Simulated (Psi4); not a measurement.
# BeF2 (SMILES [F][Be][F]) at PW6B95-D3(BJ)/def2-TZVP (sfX2C)

Wanted: the energy of BeF2. 

The results are computed with Psi4 1.11.

1 further run of the same task is left out (set aside as unsound or not needed).

### 1 The molecule

BeF2: 3 atoms, total charge 0, spin state singlet. SMILES: `[F][Be][F]`. Geometry: a GFN2-xTB relaxation, a rough one for these elements and not checked as a minimum.

Bond lengths: Be1–F2 1.369 Å, Be1–F3 1.369 Å. Angles: F2–Be1–F3 179.6°.

### 2 A single-point energy at PW6B95-D3(BJ)/def2-TZVP (sfX2C)

The input, run.py:

```python
import psi4

psi4.set_memory(1600000000)
psi4.set_num_threads(1)
psi4.set_output_file('run.log', False)

molecule = psi4.geometry("""
Be    -0.00540462    -0.00309915    -0.00041574
F     -0.02834589    -0.03688745     2.58658153
F      0.03375051     0.03996771    -2.58616579
units au
symmetry c1
no_reorient
no_com
""")

psi4.set_options({
    'scf_type': 'direct',
    'd_convergence': 1e-09,
    'screening': 'schwarz',
    'e_convergence': 1e-11,
    'maxiter': 60,
    'relativistic': 'x2c',
})

E = psi4.energy("pw6b95-d3bj2b/def2-TZVP")
print('E =', round(E, 9))
```

Launch:

```bash
python run.py
```

run.log:

```text
[...]
  Running in c1 symmetry.
[...]
  Nuclear repulsion =   43.489081251038805
[...]
  Multiplicity = 1
[...]
  Nalpha       = 11
  Nbeta        = 11
[...]
    Number of basis functions: 81
[...]
    WARNING: The X2C and Dirac Hamiltonians have substatially different eigenvalues!
             This is probably caused by the recontraction of the basis set.
[...]
   @DF-RKS iter   1:  -214.90752304912095   -6.25332e-01   9.55968e-03 ADIIS/DIIS
[...]
   @RKS iter  16:  -215.08607749148209    1.98952e-13   3.59637e-10 DIIS
[...]
    Orbital Energies [Eh]
    ---------------------
    Doubly Occupied:
       1A    -24.871705     2A    -24.871619     3A     -4.149140
       4A     -1.215401     5A     -1.206907     6A     -0.506457
       7A     -0.495358     8A     -0.464318     9A     -0.464318
      10A     -0.439869    11A     -0.439868
[...]
  @RKS Final Energy:  -215.08607749148209
   => Energetics <=
    Nuclear Repulsion Energy =             43.4890812510388045
    One-Electron Energy =                -385.9593959118336102
    Two-Electron Energy =                 145.1719356898939850
    DFT Exchange-Correlation Energy =     -17.7873847586070362
    Empirical Dispersion Energy =          -0.0003137619742163
    VV10 Nonlocal Energy =                  0.0000000000000000
    Total Energy =                       -215.0860774914820865
[...]
 Multipole Moments:
 ------------------------------------------------------------------------------------
     Multipole            Electronic (a.u.)      Nuclear  (a.u.)        Total (a.u.)
 ------------------------------------------------------------------------------------
 L = 1.  Multiply by 2.5417464519 to convert [e a0] to [Debye]
 Dipole X            :         -0.0358893            0.0270231           -0.0088662
 Dipole Y            :         -0.0203973            0.0153257           -0.0050716
 Dipole Z            :         -0.0030409            0.0020787           -0.0009622
 Magnitude           :                                                    0.0102595
[...]
```

On the terminal:

```text
E = -215.086077491
```

Wall time 6.9 s (1 thread of Intel Xeon 6975P-C (Granite Rapids), shared host); peak memory 0.52 GiB.

### 3 Outcome

At PW6B95-D3(BJ)/def2-TZVP (sfX2C):

```
         quantity          value
     total energy  -215.08608 Eh
    dipole moment         0.03 D
      HOMO energy      -11.97 eV
      LUMO energy       -0.72 eV
    HOMO–LUMO gap       11.25 eV
dispersion energy   -0.82 kJ/mol
```
